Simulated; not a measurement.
# V2O5: the cost of one run

Computed with an electronic-structure code (DFT, PBE, plane-wave PAW, default files, scalar-relativistic, unless a step's input says otherwise).

### 1 The system as given

The structure is orthorhombic, space group Pmn2_1 (No. 31). The conventional cell has a = 11.480 Å, b = 4.360 Å, c = 3.555 Å, α = 90.00°, β = 90.00°, γ = 90.00°. V (site symmetry 1) is surrounded by 5 O at 1.58 to 2.01 Å. O (site symmetry m) has 2 V at 1.75 Å as nearest neighbours. O (site symmetry 1) has 1 V at 1.58 Å as nearest neighbours. O (site symmetry 1) is surrounded by 3 V at 1.75 to 2.01 Å.

As a file:

```
V O
1.0
    11.48000    0.00000    0.00000
     0.00000    4.36000    0.00000
     0.00000    0.00000    3.55500
V O
4 10
Direct
  0.14600 0.09500 0.00000
  0.35400 0.90500 0.50000
  0.85400 0.09500 0.00000
  0.64600 0.90500 0.50000
  0.00000 0.17000 0.11000
  0.50000 0.83000 0.61000
  0.15500 0.45000 0.92000
  0.34500 0.55000 0.42000
  0.84500 0.45000 0.92000
  0.65500 0.55000 0.42000
  0.19500 0.04000 0.46000
  0.30500 0.96000 0.96000
  0.80500 0.04000 0.46000
  0.69500 0.96000 0.96000
```

The earlier run gave: gap on the mesh 1.58 eV, largest force 3.714 eV/Å, pressure 16.6 GPa.

Like atoms gathered into sites:

```tsv
site	atoms	first shell	V_zz (10²¹ V/m²)	η	C_Q (MHz)
V	1, 2, 3, 4	5 O at 1.58–2.01 Å	8.78	0.42	-11.0 (⁵¹V)
O5	5, 6	2 V at 1.75 Å, angle 146°	-6.26	0.43	3.87 (¹⁷O)
O7	7, 8, 9, 10	1 V at 1.58 Å; also 1 V at 2.83 Å	-1.87	0.53	1.16 (¹⁷O)
O11	11, 12, 13, 14	3 V at 1.75–2.01 Å	-4.78	0.93	2.96 (¹⁷O)
```

V_zz is the principal component of the electric field gradient with the largest magnitude, η = (V_xx − V_yy)/V_zz and C_Q = eQV_zz/h. Quadrupole moments are those of Pyykkö's year-2017 table.

### 2 Z stretched by -3 %, ions relaxed

File input.yaml:

```yaml
crystal:
  lattice:
    - [11.48, 0.0, 0.0]
    - [0.0, 4.36, 0.0]
    - [0.0, 0.0, 3.44835]
  atoms:
    - { symbol: V, position: [0.1485837062, 0.1147106203, -0.0185843341] }
    - { symbol: V, position: [0.3514162938, 0.8852893797, 0.4814156659] }
    - { symbol: V, position: [0.8514162938, 0.1147106203, -0.0185843341] }
    - { symbol: V, position: [0.6485837062, 0.8852893797, 0.4814156659] }
    - { symbol: O, position: [0.0, 0.0019411873, -0.0185403691] }
    - { symbol: O, position: [0.5, 0.9980588127, 0.4814596309] }
    - { symbol: O, position: [0.1449713713, 0.4780156606, 0.9814158911] }
    - { symbol: O, position: [0.3550286287, 0.5219843394, 0.4814158911] }
    - { symbol: O, position: [0.8550286287, 0.4780156606, 0.9814158911] }
    - { symbol: O, position: [0.6449713713, 0.5219843394, 0.4814158911] }
    - { symbol: O, position: [0.1807924298, 0.0060177787, 0.4814386275] }
    - { symbol: O, position: [0.3192075702, 0.9939822213, 0.9814386275] }
    - { symbol: O, position: [0.8192075702, 0.0060177787, 0.4814386275] }
    - { symbol: O, position: [0.6807924298, 0.9939822213, 0.9814386275] }
kpoints:
  mp_grid: { grid: [2, 6, 7] }
scf:
  occupations: { method: fermi_dirac, width: 0.02 }
hamiltonian:
  xc: pbe
  pseudopotentials: { kind: paw }
output:
  forces: true
  stress: true
  populations: true
  efg:
    quadrupole_moments_barn: { V: -0.052, O: -0.02558 }
    contact_densities: true
  write_density: true
  write_potential: true
  elf: true
  volumetric_format: npy
relax:
  f_tol: 0.02
  max_steps: 60
```

On the command line:

```bash
$ dft run input.yaml --threads 4 --pin off --max-ram 8192MiB --backend cpu --events-out ev --progress --plain --runs-dir out
```

Q: Estimate wall time and peak memory on 4 threads of Arm Neoverse V2, shared host.

About 66 s, with a peak of 0.79 GiB.
